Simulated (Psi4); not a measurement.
# CdHOF (SMILES [OH][Cd][F]) at B3LYP/def2-SVP (core potential, sweep point 4)

Aim: the vertical ionisation energy of CdHOF at B3LYP/def2-SVP (core potential, sweep point 4), from 2 runs. 

The calculation is run with Psi4 1.11.

4 further runs of the same task are left out: 4 set aside as unsound or not needed.

### Step 1. The system as given

The species is CdHOF (4 atoms), meant as a singlet with charge 0. As SMILES, `[OH][Cd][F]`. The shape is that of a PBE0-D4/def2-TZVP optimisation.

Bond lengths: O1–Cd2 1.952 Å, Cd2–F3 1.928 Å, O1–H4 0.960 Å. Angles: O1–Cd2–F3 176.2°, Cd2–O1–H4 112.1°.

### Step 2. The energy at B3LYP/def2-SVP (core potential, sweep point 4)

Input file job.dat:

```
memory 1.6 GB

molecule system {
  0 1
  O     -0.855700     0.706600    -0.796900
  Cd     0.572200    -0.196100     0.181200
  F      2.065500    -1.026500     1.074500
  H     -1.726600     0.455700    -0.479200
  symmetry c1
}

set basis def2-SVP
set puream true
set scf_type pk
set dft_radial_points 50
set dft_spherical_points 194

e = energy('b3lyp')
```

Started as:

```sh
$ psi4 -n 1 job.dat job.out
```

job.out:

```text
[...]
    !!!  WARNING: ECP capability is in beta. Please check occupations closely.  !!!
[...]
  Running in c1 symmetry.
[...]
  Nuclear repulsion =  112.371744168452153
[...]
  Multiplicity = 1
[...]
  Nalpha       = 19
  Nbeta        = 19
[...]
    Number of basis functions: 64
[...]
   @RKS iter   1:  -342.94296600298526   -8.54967e-01   1.48723e-02 DIIS/ADIIS
[...]
   @RKS iter  10:  -343.31620723946605   -5.32117e-09   3.98696e-07 DIIS
[...]
    Orbital Energies [Eh]
    ---------------------
    Doubly Occupied:
       1A    -24.608551     2A    -19.121725     3A     -4.201132
       4A     -2.707778     5A     -2.706602     6A     -2.703447
       7A     -1.056224     8A     -0.940528     9A     -0.574084
      10A     -0.557760    11A     -0.556476    12A     -0.552971
      13A     -0.552958    14A     -0.433480    15A     -0.365938
      16A     -0.339031    17A     -0.337623    18A     -0.317228
      19A     -0.288127
[...]
  @RKS Final Energy:  -343.31620723946605
   => Energetics <=
    Nuclear Repulsion Energy =            112.3717441684521532
    One-Electron Energy =                -765.3610379948893296
    Two-Electron Energy =                 338.0151967677894049
    DFT Exchange-Correlation Energy =     -28.3421101808182208
    Empirical Dispersion Energy =           0.0000000000000000
    VV10 Nonlocal Energy =                  0.0000000000000000
    Total Energy =                       -343.3162072394660527
[...]
 Multipole Moments:
 ------------------------------------------------------------------------------------
     Multipole            Electronic (a.u.)      Nuclear  (a.u.)        Total (a.u.)
 ------------------------------------------------------------------------------------
 L = 1.  Multiply by 2.5417464519 to convert [e a0] to [Debye]
 Dipole X            :          1.2700467           -2.0732762           -0.8032296
 Dipole Y            :         -1.0929128            1.0816228           -0.0112900
 Dipole Z            :          1.2004459           -1.1585538            0.0418921
 Magnitude           :                                                    0.8044005
[...]
```

Wall time 2.5 s (1 thread of Intel Xeon Platinum 8488C (Sapphire Rapids), shared host); peak memory 0.28 GiB.

### Step 3. The doublet cation at the same level

Input file input.dat:

```
memory 1600 MB

molecule mol {
  1 2
  O     -0.855700     0.706600    -0.796900
  Cd     0.572200    -0.196100     0.181200
  F      2.065500    -1.026500     1.074500
  H     -1.726600     0.455700    -0.479200
  symmetry c1
}

set basis def2-SVP
set reference uks
set puream true
set scf_type pk
set dft_radial_points 50
set dft_spherical_points 194
set maxiter 150

energy("b3lyp")
```

Started as:

```sh
$ psi4 input.dat output.dat -n 1
```

output.dat:

```text
[...]
    !!!  WARNING: ECP capability is in beta. Please check occupations closely.  !!!
[...]
  Running in c1 symmetry.
[...]
  Nuclear repulsion =  112.371744168452153
[...]
  Multiplicity = 2
[...]
  Nalpha       = 19
  Nbeta        = 18
[...]
    Number of basis functions: 64
[...]
   @UKS iter   1:  -342.56778418322858   -4.79786e-01   1.28505e-02 DIIS/ADIIS
[...]
   @UKS iter  12:  -342.92027133503206   -1.61643e-07   9.33635e-07 DIIS
[...]
   @S^2 Observed:                7.574233539E-01
[...]
    Orbital Energies [Eh]
    ---------------------
    Alpha Occupied:
       1A    -24.880410     2A    -19.518211     3A     -4.474571
       4A     -2.981201     5A     -2.980308     6A     -2.977946
       7A     -1.328367     8A     -1.316289     9A     -0.872095
      10A     -0.837199    11A     -0.833280    12A     -0.821690
      13A     -0.821669    14A     -0.764632    15A     -0.706518
      16A     -0.666326    17A     -0.617590    18A     -0.606575
      19A     -0.588010
    Alpha Virtual:
      20A     -0.325369    21A     -0.224118    22A     -0.223864
      23A     -0.174000    24A     -0.073541    25A     -0.054234
[...]
  @UKS Final Energy:  -342.92027133503206
   => Energetics <=
    Nuclear Repulsion Energy =            112.3717441684521532
    One-Electron Energy =                -754.3716955988229529
    Two-Electron Energy =                 327.1253912557234003
    DFT Exchange-Correlation Energy =     -28.0457111603845952
    Empirical Dispersion Energy =           0.0000000000000000
    VV10 Nonlocal Energy =                  0.0000000000000000
    Total Energy =                       -342.9202713350320550
[...]
 Multipole Moments:
 ------------------------------------------------------------------------------------
     Multipole            Electronic (a.u.)      Nuclear  (a.u.)        Total (a.u.)
 ------------------------------------------------------------------------------------
 L = 1.  Multiply by 2.5417464519 to convert [e a0] to [Debye]
 Dipole X            :          0.1168052           -2.0732762           -1.9564710
 Dipole Y            :         -0.5405487            1.0816228            0.5410741
 Dipole Z            :          0.6118771           -1.1585538           -0.5466767
 Magnitude           :                                                    2.1022358
[...]
```

Run time: 3.3 s. Hardware: 1 thread of Intel Xeon Platinum 8488C (Sapphire Rapids), shared host; peak memory 0.29 GiB.

### Step 4. What came out

Level: B3LYP/def2-SVP (core potential, sweep point 4).

| quantity | value |
| --- | --- |
| singlet CdHOF: total energy | -343.31621 Eh |
| singlet CdHOF: dipole moment | 2.04 D |
| singlet CdHOF: HOMO energy | -7.84 eV |
| singlet CdHOF: LUMO energy | -1.99 eV |
| singlet CdHOF: HOMO–LUMO gap | 5.85 eV |
| doublet cation: total energy | -342.92027 Eh |
| doublet cation: HOMO energy (highest over α and β) | -15.20 eV |
| doublet cation: LUMO energy (lowest over α and β) | -13.71 eV |
| doublet cation: ⟨S²⟩ | 0.757 |
| vertical ionisation energy (to the doublet cation) | 10.774 eV |

What this shows: Removing an electron at fixed nuclei costs 10.77 eV (248 kcal/mol). −ε(HOMO) before ionisation, 7.84 eV, is 2.93 eV below this ionisation energy.
